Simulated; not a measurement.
# K3ErC2: from a guess to a relaxed structure

The task: take a trial cell of K3ErC2 to zero force and stress.

Program: an electronic-structure code. Level of theory: DFT PBE, scalar-relativistic, plane waves, PAW; 4f electrons in the core of a trivalent norm-conserving potential. These are calculated values, not measurements.

**1. The system as given**

The structure is hexagonal, space group P6/mmm (No. 191). The conventional cell has a = 6.818 Å, b = 6.818 Å, c = 3.754 Å, α = 90.00°, β = 90.00°, γ = 120.00°. K (site symmetry mmm) has 4 C at 2.72 Å in its first shell of neighbours. Around Er (site symmetry 6/mmm) lie 2 Er at 3.75 Å and 12 K at 3.89 Å and 6 C at 3.94 Å. 

As a file:

```
K Er C
1.0
     6.81830    0.00000    0.00000
    -3.40915    5.90482    0.00000
     0.00000    0.00000    3.75360
K Er C
3 1 2
Direct
  0.50000 0.00000 0.50000
  0.50000 0.50000 0.50000
  0.00000 0.50000 0.50000
  0.00000 0.00000 0.00000
  0.33333 0.66667 0.00000
  0.66667 0.33333 0.00000
```

The cell is invented: species swapped into a database cell of GdB2Ru3 (P6/mmm, No. 191), with Er on the Gd sites, C on the B sites and K on the Ru sites. Lengths come from tabulated atomic sizes and are only a guess.

**2. A first look at the guess**

File input.yaml:

```yaml
crystal:
  lattice:
    - [6.81830183, 0.0, 0.0]
    - [-3.40915091, 5.90482259, 0.0]
    - [0.0, 0.0, 3.75360279]
  atoms:
    - { symbol: K, position: [0.5, 0.0, 0.5] }
    - { symbol: K, position: [0.5, 0.5, 0.5] }
    - { symbol: K, position: [0.0, 0.5, 0.5] }
    - { symbol: Er, position: [0.0, 0.0, 0.0] }
    - { symbol: C, position: [0.33333333, 0.66666667, 0.0] }
    - { symbol: C, position: [0.66666667, 0.33333333, 0.0] }
basis:
  ecutwfc: 770
kpoints:
  mp_grid: { grid: [3, 3, 4] }
hamiltonian:
  xc: pbe
  pseudopotentials:
    kind: paw
    paw: { Er: "pseudopotentials/pbe/nc/lanthanide_3plus/Er.nc.paw" }
scf:
  occupations: { method: gaussian, width: 0.1 }
  lower_state_search: "off"
output:
  forces: true
  stress: true
  eigenvalues: true
```

On the command line:

```
dft run input.yaml --threads 1 --pin off --max-ram 2560MiB --backend cpu --events-out ev --progress --plain --runs-dir out
```

Log (excerpt; [...] marks lines left out):

```text
[...]
SCF converged after 10 iterations
Free energy (F): -6331.464412 eV
[...]
E sigma→0 (E₀):  -6331.436445 eV
Entropy (-TS):   -0.055934 eV (-9.322 meV/atom)
Fermi energy:    5.892419 eV
[...]
--- Forces (eV/Å), atoms counted from 1 ---
  atom   1  K     -0.00000000     0.00000000     0.00000000
  atom   2  K      0.00000000     0.00000000     0.00000000
  atom   3  K      0.00000000     0.00000000     0.00000000
  atom   4  Er     0.00000000    -0.00000000     0.00000000
  atom   5  C     -0.00000000    -0.00000000    -0.00000000
  atom   6  C      0.00000000     0.00000000     0.00000000
[...]
--- Stress (GPa, compression-positive) ---
        2.127453       0.000000       0.000000
        0.000000       2.127453       0.000000
        0.000000       0.000000       6.291070
  P = ⅓ Tr σ = 3.5153 GPa (35.153 kbar)
--- Band table (eV; the first three rows and the last of 9) ---
[...]
```

Wall time 15 s (1 thread of Intel Xeon at 2.50GHz (Skylake/Cascade Lake), shared host); peak memory 0.51 GiB.

From the probe: pressure 3.5 GPa, largest force 0.00 eV/Å, gap on this mesh none (metal). The relaxation goes to the converged mesh at once.

[end of part 1 of 3]
